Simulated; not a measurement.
# MoPd3: structure types compared, part 2 of 3

2 trial structures of MoPd3 are relaxed, then compared.

DFT PBE, scalar-relativistic, plane waves, PAW. Earlier steps stand in the parts before.

### Step 4. Relaxing cell and atoms (candidate A)

The input, input.yaml:

```yaml
crystal:
  lattice:
    - [0.0, 3.1330575457, 3.1330575457]
    - [3.1330575457, 0.0, 3.1330575457]
    - [3.1330575457, 3.1330575457, 0.0]
  atoms:
    - { symbol: Mo, position: [0.0, 0.0, 0.0] }
    - { symbol: Pd, position: [0.5, 0.5, 0.5] }
    - { symbol: Pd, position: [0.25, 0.25, 0.25] }
    - { symbol: Pd, position: [0.75, 0.75, 0.75] }
basis:
  ecutwfc: 420
kpoints:
  mp_grid: { grid: [12, 12, 12] }
hamiltonian:
  xc: pbe
scf:
  occupations: { method: gaussian, width: 0.1 }
output:
  forces: true
  stress: true
  eigenvalues: true
relax:
  adjacent_minimum: "off"
  f_tol: 0.01
  max_steps: 80
  cell: { stress_tol: 0.05 }
```

Command:

```bash
dft run input.yaml --threads 1 --pin off --max-ram 2560MiB --backend cpu --events-out ev --progress --plain --runs-dir out
```

Output:

```text
Warning: RAYON_NUM_THREADS=1 ignored (pool sized by the plan → 1); use --threads N
Engine: dft, aarch64-unknown-linux-gnu
Pseudopotentials: kind: paw
Pseudopotential: Mo, paw, valence charge 14, recommended cutoff 420 eV (normal), Mo.paw
Pseudopotential: Pd, paw, valence charge 18, recommended cutoff 420 eV (normal), Pd.paw
Functional definition: PBE
  parameter kappa = 0.804
  parameter beta = 0.06672455060314922
  exchange = pbe_x(kappa = kappa, mu = beta*pi^2/3)
  correlation = pbe_c(beta = beta)
Crystal: 4 atoms, lattice volume = 61.508 Å³
Basis set: ecut = 420 eV, 1243 PW (Γ), exchange–correlation on 60×60×60 points (8 copies of the dense FFT grid, shifted against one another)
Bands: 41, of which v1, the nominal top of the filled ones, is band 34 counted from 1 (33 counted from 0)
Symmetry: 48 space group operations
Space group: Fm-3m (ITA 225), of the structure as read, at distance tolerance 3.9e-5 Å
k-points: 72 of 1728
Non-local potential: Mo, projectors of the file, l = 0: 3, l = 1: 2, l = 2: 2, l = 3: 1
Non-local potential: Pd, projectors of the file, l = 0: 2, l = 1: 2, l = 2: 2, l = 3: 1
PAW form: soft (Blöchl's): semilocal exchange-correlation on the pseudo side does not see the compensation charge
PAW one-centre angular grid: Mo, 590 points (default); XC on 64 Gauss nodes
PAW one-centre angular grid: Pd, 590 points (default); XC on 64 Gauss nodes
Initial density: superposition of atomic densities (neutral atoms: chi_scale 0, normalization atom), corrected by the library's trained network
Initial wavefunctions: pseudopotential atomic-orbital guess
Functional: x = pbe(κ = 0.804, μ = 0.2195149727645171), c = pbe(β = 0.06672455060314922)
SCF iter   1: F=—  HF=-25874.078798 eV  |F-HF|=—  |Δ(HF+E_count)|=         —  Δρ=7.69e-3  dr2=6.08e-2  ethr=1.77e-3  ⟨swp⟩=5.3  Hψ=10922  notcnv=0
preconditioner: auto → Kerker (q_TF=auto, 2.774 Å⁻¹)  [metal: Δε(μ)=0.022 eV  Ē_g=6.193 eV  σ=0.100 eV  W_gap=0.12  n_scr=14 (ndim 8)  ℏωp=28.4 eV  f_vac=0.000  D(μ)=5.31/eV (n_scr^D=58)]
SCF iter   2: F=—  HF=-25874.075291 eV  |F-HF|=—  |Δ(HF+E_count)|=   3.51e-3  Δρ=3.44e-3  dr2=1.33e-2  ethr=8.94e-5  ⟨swp⟩=1.0  Hψ=3528  notcnv=0
SCF iter   3: F=—  HF=-25874.074522 eV  |F-HF|=—  |Δ(HF+E_count)|=   7.69e-4  Δρ=6.49e-4  dr2=4.84e-4  ethr=1.96e-5  ⟨swp⟩=1.0  Hψ=2856  notcnv=0
SCF iter   4: F=—  HF=-25874.074501 eV  |F-HF|=—  |Δ(HF+E_count)|=   2.13e-5  Δρ=1.23e-4  dr2=7.46e-6  ethr=7.12e-7  ⟨swp⟩=1.6  Hψ=2955  notcnv=0
SCF iter   5: F=—  HF=-25874.074500 eV  |F-HF|=—  |Δ(HF+E_count)|=   1.93e-7  Δρ=3.22e-5  dr2=8.04e-7  ethr=1.10e-8  ⟨swp⟩=2.0  Hψ=5116  notcnv=0
SCF iter   6: F=-25874.074500 eV  HF=-25874.074500 eV  |F-HF|=5.23e-8  |Δ(HF+E_count)|=   1.04e-7  Δρ=1.03e-5  dr2=8.15e-8  ethr=1.47e-10  ⟨swp⟩=7.4  Hψ=10711  notcnv=0
SCF 1 converged in 6 iterations: F = -25874.074500 eV  dr2 = 8.15e-8
relax step   1: F+E_penalty+E_count = -25874.07450027 eV  Δ(F+E_penalty+E_count) = +0.000e0 eV  max|allowed force component| = 6.939e-18 eV/Å  Δτ_max = 0.0000 Å  P = +0.247 GPa  Ω = 61.508 Å³  (6 SCF iters, dr2 threshold 1.00e-7 eV, accepted)
Crystal: 4 atoms, lattice volume = 61.681 Å³
Initial density: handed on by an earlier stage of this run
Initial wavefunctions: those handed on with the density
iter 1 solved again at ethr=7.40e-7 eV; its pass at ethr=3.10e-3 eV (dr2=5.03e-4 eV) is discarded
SCF iter   1: F=—  HF=-25874.074456 eV  |F-HF|=—  |Δ(HF+E_count)|=         —  Δρ=6.64e-4  dr2=5.46e-4  ethr=7.40e-7  ⟨swp⟩=3.0  Hψ=11488  notcnv=0
preconditioner: auto → Kerker (q_TF=auto, 2.773 Å⁻¹)  [metal: Δε(μ)=0.008 eV  Ē_g=6.212 eV  σ=0.100 eV  W_gap=0.05  n_scr=14 (ndim 8)  ℏωp=28.4 eV  f_vac=0.000  D(μ)=5.42/eV (n_scr^D=58)]
SCF iter   2: F=—  HF=-25874.074417 eV  |F-HF|=—  |Δ(HF+E_count)|=   3.96e-5  Δρ=3.23e-4  dr2=1.36e-4  ethr=7.40e-7  ⟨swp⟩=1.0  Hψ=2952  notcnv=0
SCF iter   3: F=—  HF=-25874.074401 eV  |F-HF|=—  |Δ(HF+E_count)|=   1.61e-5  Δρ=5.06e-5  dr2=2.59e-6  ethr=2.00e-7  ⟨swp⟩=1.1  Hψ=2961  notcnv=0
iter 4 did not close the SCF: its close was put off for the readings that it lacked (scf_convergence_deferred on its scf_iter line)
SCF iter   4: F=-25874.074400 eV  HF=-25874.074400 eV  |F-HF|=1.07e-8  |Δ(HF+E_count)|=   1.77e-7  Δρ=1.31e-5  dr2=6.18e-8  ethr=3.81e-9  ⟨swp⟩=1.6  Hψ=3012  notcnv=0
iter 5 did not close the SCF: its close was put off for the readings that it lacked (scf_convergence_deferred on its scf_iter line)
SCF iter   5: F=-25874.074400 eV  HF=-25874.074400 eV  |F-HF|=1.09e-9  |Δ(HF+E_count)|=   5.06e-9  Δρ=2.17e-6  dr2=2.93e-9  ethr=9.09e-11  ⟨swp⟩=2.0  Hψ=5196  notcnv=0
SCF iter   6: F=-25874.074400 eV  HF=-25874.074400 eV  |F-HF|=5.46e-11  |Δ(HF+E_count)|=  2.26e-10  Δρ=5.50e-7  dr2=1.31e-10  ethr=4.30e-12  ⟨swp⟩=1.1  Hψ=8245  notcnv=0
SCF 2 converged in 6 iterations: F = -25874.074400 eV  dr2 = 1.31e-10
relax step   2: F+E_penalty+E_count = -25874.07440040 eV  Δ(F+E_penalty+E_count) = +9.987e-5 eV  max|allowed force component| = 1.243e-17 eV/Å  Δτ_max = 0.0000 Å  P = -0.309 GPa  Ω = 61.681 Å³  energy of the carried Pulay correction = -6.633e-5 eV  (6 SCF iters, dr2 threshold 1.53e-7 eV, rejected (line search))
Crystal: 4 atoms, lattice volume = 61.585 Å³
iter 1 solved again at ethr=2.29e-7 eV; its pass at ethr=3.10e-3 eV (dr2=1.55e-4 eV) is discarded
SCF iter   1: F=—  HF=-25874.074546 eV  |F-HF|=—  |Δ(HF+E_count)|=         —  Δρ=3.67e-4  dr2=1.67e-4  ethr=2.29e-7  ⟨swp⟩=3.0  Hψ=11479  notcnv=0
preconditioner: auto → Kerker (q_TF=auto, 2.774 Å⁻¹)  [metal: Δε(μ)=0.007 eV  Ē_g=6.219 eV  σ=0.100 eV  W_gap=0.04  n_scr=14 (ndim 8)  ℏωp=28.4 eV  f_vac=0.000  D(μ)=5.37/eV (n_scr^D=58)]
SCF iter   2: F=—  HF=-25874.074537 eV  |F-HF|=—  |Δ(HF+E_count)|=   9.59e-6  Δρ=1.79e-4  dr2=4.18e-5  ethr=2.29e-7  ⟨swp⟩=1.0  Hψ=2952  notcnv=0
SCF iter   3: F=—  HF=-25874.074526 eV  |F-HF|=—  |Δ(HF+E_count)|=   1.04e-5  Δρ=2.81e-5  dr2=8.12e-7  ethr=6.14e-8  ⟨swp⟩=1.1  Hψ=2961  notcnv=0
SCF iter   4: F=—  HF=-25874.074530 eV  |F-HF|=—  |Δ(HF+E_count)|=   3.40e-6  Δρ=7.34e-6  dr2=1.99e-8  ethr=1.19e-9  ⟨swp⟩=1.5  Hψ=3008  notcnv=0
SCF iter   5: F=—  HF=-25874.074530 eV  |F-HF|=—  |Δ(HF+E_count)|=   1.12e-9  Δρ=1.23e-6  dr2=9.84e-10  ethr=2.92e-11  ⟨swp⟩=2.0  Hψ=5162  notcnv=0
SCF iter   6: F=—  HF=-25874.074530 eV  |F-HF|=—  |Δ(HF+E_count)|=  6.55e-11  Δρ=3.13e-7  dr2=4.35e-11  ethr=1.45e-12  ⟨swp⟩=2.1  Hψ=5026  notcnv=0
SCF iter   7: F=-25874.074530 eV  HF=-25874.074530 eV  |F-HF|=0.00e0  |Δ(HF+E_count)|=  3.64e-12  Δρ=1.00e-7  dr2=8.35e-12  ethr=1.00e-12  ⟨swp⟩=4.0  Hψ=8784  notcnv=0
SCF 3 converged in 7 iterations: F = -25874.074530 eV  dr2 = 8.35e-12
relax step   3: F+E_penalty+E_count = -25874.07452978 eV  Δ(F+E_penalty+E_count) = -2.951e-5 eV  max|allowed force component| = 2.660e-17 eV/Å  Δτ_max = 0.0000 Å  P = -0.001 GPa  Ω = 61.585 Å³  energy of the carried Pulay correction = -2.949e-5 eV  (7 SCF iters, accepted)
Initial wavefunctions: pseudopotential atomic-orbital guess (no wavefunctions were taken with the density)
iter 1 solved again at ethr=1.03e-8 eV; its pass at ethr=3.10e-3 eV (dr2=7.02e-6 eV) is discarded
SCF iter   1: F=—  HF=-25874.074562 eV  |F-HF|=—  |Δ(HF+E_count)|=         —  Δρ=3.41e-6  dr2=1.25e-9  ethr=1.03e-8  ⟨swp⟩=3.4  Hψ=18827  notcnv=0
preconditioner: auto → Kerker (q_TF=auto, 2.774 Å⁻¹)  [metal: Δε(μ)=0.008 eV  Ē_g=6.221 eV  σ=0.100 eV  W_gap=0.04  n_scr=14 (ndim 8)  ℏωp=28.4 eV  f_vac=0.000  D(μ)=5.38/eV (n_scr^D=58)]
SCF iter   2: F=—  HF=-25874.074563 eV  |F-HF|=—  |Δ(HF+E_count)|=   6.20e-7  Δρ=1.77e-6  dr2=3.75e-10  ethr=1.85e-12  ⟨swp⟩=2.4  Hψ=5518  notcnv=0
iter 3 did not close the SCF: its close was put off for the readings that it lacked (scf_convergence_deferred on its scf_iter line)
SCF iter   3: F=-25874.074563 eV  HF=-25874.074563 eV  |F-HF|=7.28e-12  |Δ(HF+E_count)|=  1.16e-10  Δρ=3.04e-7  dr2=1.11e-11  ethr=1.00e-12  ⟨swp⟩=2.0  Hψ=5098  notcnv=0
iter 4 did not close the SCF: its close was put off for the readings that it lacked (scf_convergence_deferred on its scf_iter line)
SCF iter   4: F=-25874.074563 eV  HF=-25874.074563 eV  |F-HF|=3.64e-12  |Δ(HF+E_count)|=  1.46e-11  Δρ=3.46e-8  dr2=2.74e-13  ethr=1.00e-12  ⟨swp⟩=1.0  Hψ=2952  notcnv=0
iter 5 did not close the SCF: its close was put off for the readings that it lacked (scf_convergence_deferred on its scf_iter line)
SCF iter   5: F=-25874.074563 eV  HF=-25874.074563 eV  |F-HF|=0.00e0  |Δ(HF+E_count)|=    0.00e0  Δρ=6.03e-9  dr2=2.30e-14  ethr=1.00e-12  ⟨swp⟩=1.0  Hψ=2952  notcnv=0
iter 6 did not close the SCF: its close was put off for the readings that it lacked (scf_convergence_deferred on its scf_iter line)
SCF iter   6: F=-25874.074563 eV  HF=-25874.074563 eV  |F-HF|=7.28e-12  |Δ(HF+E_count)|=  7.28e-12  Δρ=1.85e-9  dr2=1.68e-15  ethr=1.00e-12  ⟨swp⟩=1.0  Hψ=2952  notcnv=0
SCF iter   7: F=-25874.074563 eV  HF=-25874.074563 eV  |F-HF|=0.00e0  |Δ(HF+E_count)|=  3.64e-12  Δρ=4.11e-10  dr2=1.30e-16  ethr=1.00e-12  ⟨swp⟩=1.0  Hψ=6192  notcnv=0
SCF 4 converged in 7 iterations: F = -25874.074563 eV  dr2 = 1.30e-16
relax step   4: F+E_penalty+E_count = -25874.07456287 eV  Δ(F+E_penalty+E_count) = -3.309e-5 eV  max|allowed force component| = 1.547e-17 eV/Å  Δτ_max = 0.0000 Å  P = -0.002 GPa  Ω = 61.585 Å³  stress off target by 1.56e-3 GPa  SCF on the basis re-selected at this cell (its energy is not comparable with the rows above)  (7 SCF iters)
basis re-selected at this cell: Δ(F+E_penalty+E_count) = -3.309e-5 eV, ΔP = -0.001 GPa vs the last step (what re-selecting the basis moved, of the pressure what is left beyond the Pulay correction that the steps carried, after the strain that the cell walked since its last selection, with what the two solves' SCF thresholds leave and, on support functions, any second-order correction that the steps lacked; it is no measure of the basis error at this ecutwfc). This SCF's stress stands 1.56e-3 GPa from its target on what of the cell is left free (relax.cell.stress_tol is 5.00e-2 GPa) and its largest allowed force component is 1.55e-17 eV/Å (relax.f_tol is 1.00e-2 eV/Å): within both
SCF converged after 7 iterations
Free energy (F): -25874.074563 eV
Harris-Foulkes:  -25874.074563 eV  (|F-HF|=0.00e0)
Internal energy: -25874.047663 eV  (E = F + TS)
E sigma→0 (E₀):  -25874.061113 eV
Entropy (-TS):   -0.026900 eV (-6.725 meV/atom)
Fermi energy:    19.889718 eV
--- Per-component energies (eV) ---
  E_band       = -508.095268
  E_kinetic    = 1978.624631
  E_local      = -6295.749075  (includes V_loc(G=0)·N_el)
  E_nonlocal   = 791.662400
  E_hartree    = 2505.640512
  E_xc         = -689.197318
  E_vxc        = -863.479956  (∫ρ·V_xc dr)
  E_paw        = -14450.566113  (= ΣΔE_a)
  E_vpaw       = -1130.435010  (= ΣTr[D̂ρ^β])
  E_aug_tail   = 0.000720  (compensation charges beyond the density's cutoff)
  E_ewald      = -9714.463418
  E_smearing   = -0.026900  (= −TS)
  E_closure    = -0.000000  (closes the sum)
  Σ components = -25874.074563   (vs F -25874.074563, Δ=0.00e0)
--- Forces (eV/Å), atoms counted from 1 ---
  atom   1  Mo    -0.00000000     0.00000000     0.00000000
  atom   2  Pd     0.00000000    -0.00000000    -0.00000000
  atom   3  Pd     0.00000000    -0.00000000    -0.00000000
  atom   4  Pd    -0.00000000     0.00000000     0.00000000
  max |Σ_I F_I| component: 4.63e-18 eV/Å
--- Stress (GPa, compression-positive) ---
       -0.001556       0.000000      -0.000000
        0.000000      -0.001556       0.000000
       -0.000000       0.000000      -0.001556
  P = ⅓ Tr σ = -0.0016 GPa (-0.016 kbar)
--- Band table (eV; the first three rows and the last of 72) ---
  k-point 0: bands = ["-64.8827", "-64.8721", "-64.4110", "-41.6296", "-30.6204", "-30.6204", "-30.6204", "-30.5980", "-30.5980", "-30.5980", "-30.1259", "-30.1259", "-30.1259", "-15.6632", "-15.6632", "-15.6632", "12.4219", "14.2702", "14.2702", "15.8126", "15.8126", "15.8126", "16.2147", "16.2147", "16.2147", "16.8336", "16.8336", "16.8336", "18.4202", "18.4202", "18.4634", "18.4634", "20.6254", "20.6254", "20.6254", "21.0031", "21.0031", "27.2478", "27.9820", "27.9820", "27.9820"]
  k-point 1: bands = ["-64.8825", "-64.8723", "-64.4111", "-41.6297", "-30.6231", "-30.6207", "-30.6207", "-30.5981", "-30.5981", "-30.5947", "-30.1264", "-30.1255", "-30.1255", "-15.6636", "-15.6631", "-15.6631", "12.5234", "14.3272", "14.3272", "15.6256", "15.7676", "15.7676", "16.2510", "16.2510", "16.3477", "16.8158", "16.8158", "16.9091", "18.4317", "18.4317", "18.4470", "18.4470", "20.3610", "20.5924", "20.5924", "20.9529", "20.9529", "27.1915", "27.5144", "28.0049", "28.0049"]
  k-point 2: bands = ["-64.8818", "-64.8727", "-64.4113", "-41.6298", "-30.6271", "-30.6215", "-30.6215", "-30.5986", "-30.5986", "-30.5891", "-30.1277", "-30.1243", "-30.1243", "-15.6649", "-15.6630", "-15.6630", "12.8182", "14.4939", "14.4939", "15.3597", "15.6893", "15.6893", "16.2980", "16.2980", "16.4962", "16.7569", "16.7569", "17.0809", "18.4038", "18.4038", "18.4716", "18.4716", "19.6963", "20.4790", "20.4790", "20.8388", "20.8388", "25.9328", "27.5061", "28.0180", "28.0180"]
  k-point 71: bands = ["-64.8764", "-64.8764", "-64.4130", "-41.6308", "-30.6560", "-30.6288", "-30.6176", "-30.6176", "-30.5718", "-30.5715", "-30.1281", "-30.1281", "-30.1130", "-15.6666", "-15.6666", "-15.6613", "14.7520", "14.8013", "14.8013", "14.8601", "15.9242", "16.0103", "16.0103", "16.2708", "16.7609", "16.7609", "17.0652", "17.7746", "18.2094", "18.2094", "18.3141", "18.7319", "19.0857", "20.0713", "20.0713", "20.9595", "21.0816", "21.0816", "21.6889", "22.1148", "30.4137"]
--- Relaxed structure (3 steps of the walk, 2 accepted, 1 SCFs on fresh bases) ---
  F+E_penalty+E_count = -25874.07456287 eV   max|allowed force component| = 1.547e-17 eV/Å   (the final SCF, on the basis selected at the relaxed cell)
  cell:  # Å, volume = 61.5851 Å³
    - [1.2738430082238974e-35, 3.1343569910278983, 3.1343569910278983]
    - [3.1343569910278983, -2.388455640419809e-36, 3.1343569910278983]
    - [3.1343569910278983, 3.1343569910278983, -8.757670681539296e-36]
  atoms:
    - { symbol: Mo, position: [3.091572149407025e-36, -2.691368634920679e-36, -3.751907948309497e-36] }
    - { symbol: Pd, position: [0.49999999999999994, 0.49999999999999994, 0.49999999999999994] }
    - { symbol: Pd, position: [0.24999999999999997, 0.24999999999999997, 0.24999999999999997] }
    - { symbol: Pd, position: [0.7499999999999999, 0.7499999999999999, 0.7499999999999999] }
```

Wall time 35 s (1 thread of Arm Neoverse V2, shared host); peak memory 0.42 GiB.

The steps of the relaxation:

| step | E - E(step 1) (eV/cell) | largest force component (eV/Å) | pressure (GPa) | volume (Å³) |
| --- | --- | --- | --- | --- |
| 1 | 0.0000 | 0.0000 | 0.25 | 61.51 |
| 2 | 0.0001 | 0.0000 | -0.31 | 61.68 |
| 3 | 0.0000 | 0.0000 | 0.00 | 61.59 |
| 4 | -0.0001 | 0.0000 | 0.00 | 61.59 |

Step 1 is the start. Step 4 repeats the geometry before it on a plane-wave basis chosen anew for that cell, so its energy need not be comparable with the rows above. Step 2 was tried and not accepted.

Lengths and angles in the start's conventional setting:

|  | before | after | change |
| --- | --- | --- | --- |
| a (Å) | 6.266 | 6.269 | 0.0 % |
| b (Å) | 6.266 | 6.269 | 0.0 % |
| c (Å) | 6.266 | 6.269 | 0.0 % |
| volume (Å³/atom) | 15.38 | 15.40 | +0.1 % |
| shortest distance (Å) | 2.713 | 2.714 | 0.0 % |
| space group (0.01 Å) | Fm-3m | Fm-3m | same |

The run keeps the 48 symmetry operations of the start, so it could not have lowered the symmetry.

### Step 5. Variant: xc rpbe, ecutwfc left out

The input, input.yaml:

```yaml
crystal:
  lattice:
    - [0.0, 3.134356991, 3.134356991]
    - [3.134356991, 0.0, 3.134356991]
    - [3.134356991, 3.134356991, 0.0]
  atoms:
    - { symbol: Mo, position: [0.0, 0.0, 0.0] }
    - { symbol: Pd, position: [0.5, 0.5, 0.5] }
    - { symbol: Pd, position: [0.25, 0.25, 0.25] }
    - { symbol: Pd, position: [0.75, 0.75, 0.75] }
kpoints:
  mp_grid: { grid: [12, 12, 12] }
hamiltonian:
  xc: rpbe
scf:
  occupations: { method: gaussian, width: 0.1 }
output:
  forces: true
  eigenvalues: true
  stress: true
```

Command:

```bash
dft run input.yaml --threads 1 --pin off --max-ram 2560MiB --backend cpu --events-out ev --progress --plain --runs-dir out
```

Output (excerpt; [...] marks lines left out):

```text
Warning: RAYON_NUM_THREADS=1 ignored (pool sized by the plan → 1); use --threads N
[...]
[... 3 set-up lines as earlier in the session ...]
Functional definition: RPBE
[...]
Crystal: 4 atoms, lattice volume = 61.585 Å³
[...]
--- Forces (eV/Å), atoms counted from 1 ---
  atom   1  Mo    -0.00000000     0.00000000    -0.00000000
  atom   2  Pd     0.00000000     0.00000000     0.00000000
  atom   3  Pd     0.00000000     0.00000000     0.00000000
  atom   4  Pd     0.00000000     0.00000000     0.00000000
[...]
--- Stress (GPa, compression-positive) ---
        4.156795       0.000000       0.000000
        0.000000       4.156795       0.000000
        0.000000       0.000000       4.156795
  P = ⅓ Tr σ = 4.1568 GPa (41.568 kbar)
--- Band table (eV; the first three rows and the last of 72) ---
[...]
```

Run time: 7.3 s. Hardware: 1 thread of Arm Neoverse V2, shared host; peak memory 0.4 GiB.

```csv
run,ending,energy change,pressure (GPa),gap (eV),force (eV/Å),cycles,time
step 4,converged,-,0.0,0.00,0.00,-,35 s
variant,converged,not comparable,4.2,0.00,0.00,6,7.3 s
```

A change of functional puts the total energy on another scale; the pressure goes from 0.0 to 4.2 GPa. At this fixed cell a higher pressure means that this functional prefers a larger volume than the reference.

### Step 6. Candidate B: Cu3Au (L1_2) type (Pm-3m, No. 221)

It takes space group Pm-3m (No. 221, cubic). Conventional cell: a = 3.904 Å, b = 3.904 Å, c = 3.904 Å, α = 90.00°, β = 90.00°, γ = 90.00°. Around Mo (site symmetry m-3m) lie 12 Pd at 2.76 Å. Pd (site symmetry 4/mmm) is surrounded by 4 Mo at 2.76 Å and 8 Pd at 2.76 Å.

```
CELL_PARAMETERS angstrom
3.90448 0.00000 0.00000
0.00000 3.90448 0.00000
0.00000 0.00000 3.90448
ATOMIC_POSITIONS crystal
Mo 0.00000 0.00000 0.00000
Pd 0.00000 0.50000 0.50000
Pd 0.50000 0.00000 0.50000
Pd 0.50000 0.50000 0.00000
```

### Step 7. A first look at the start (candidate B)

The input, input.yaml:

```yaml
crystal:
  lattice:
    - [3.9044821237, 0.0, 0.0]
    - [0.0, 3.9044821237, 0.0]
    - [0.0, 0.0, 3.9044821237]
  atoms:
    - { symbol: Mo, position: [0.0, 0.0, 0.0] }
    - { symbol: Pd, position: [0.0, 0.5, 0.5] }
    - { symbol: Pd, position: [0.5, 0.0, 0.5] }
    - { symbol: Pd, position: [0.5, 0.5, 0.0] }
basis:
  ecutwfc: 420
kpoints:
  mp_grid: { grid: [6, 6, 6] }
hamiltonian:
  xc: pbe
scf:
  occupations: { method: gaussian, width: 0.1 }
  lower_state_search: "off"
output:
  forces: true
  stress: true
  eigenvalues: true
```

Command:

```bash
dft run input.yaml --threads 1 --pin off --max-ram 2560MiB --backend cpu --events-out ev --progress --plain --runs-dir out
```

Output (excerpt; [...] marks lines left out):

```text
[...]
SCF converged after 6 iterations
Free energy (F): -25874.202531 eV
[...]
E sigma→0 (E₀):  -25874.178546 eV
Entropy (-TS):   -0.047971 eV (-11.993 meV/atom)
Fermi energy:    21.024385 eV
[...]
--- Forces (eV/Å), atoms counted from 1 ---
  atom   1  Mo     0.00000000     0.00000000     0.00000000
  atom   2  Pd     0.00000000    -0.00000000     0.00000000
  atom   3  Pd    -0.00000000    -0.00000000     0.00000000
  atom   4  Pd     0.00000000     0.00000000    -0.00000000
[...]
--- Stress (GPa, compression-positive) ---
        5.429458      -0.000000       0.000000
        0.000000       5.429458      -0.000000
        0.000000       0.000000       5.429458
  P = ⅓ Tr σ = 5.4295 GPa (54.295 kbar)
--- Band table (eV; the first three rows and the last of 20) ---
[...]
```

Run time: 2.3 s. Hardware: 1 thread of Arm Neoverse V2, shared host; peak memory 0.33 GiB.

Read-out: pressure 5.4 GPa, largest force 0.00 eV/Å, gap on this mesh none (metal). With stress or forces this large, a rough relaxation on a coarse mesh goes ahead of the careful one.

(Part 2 of 3 ends here.)
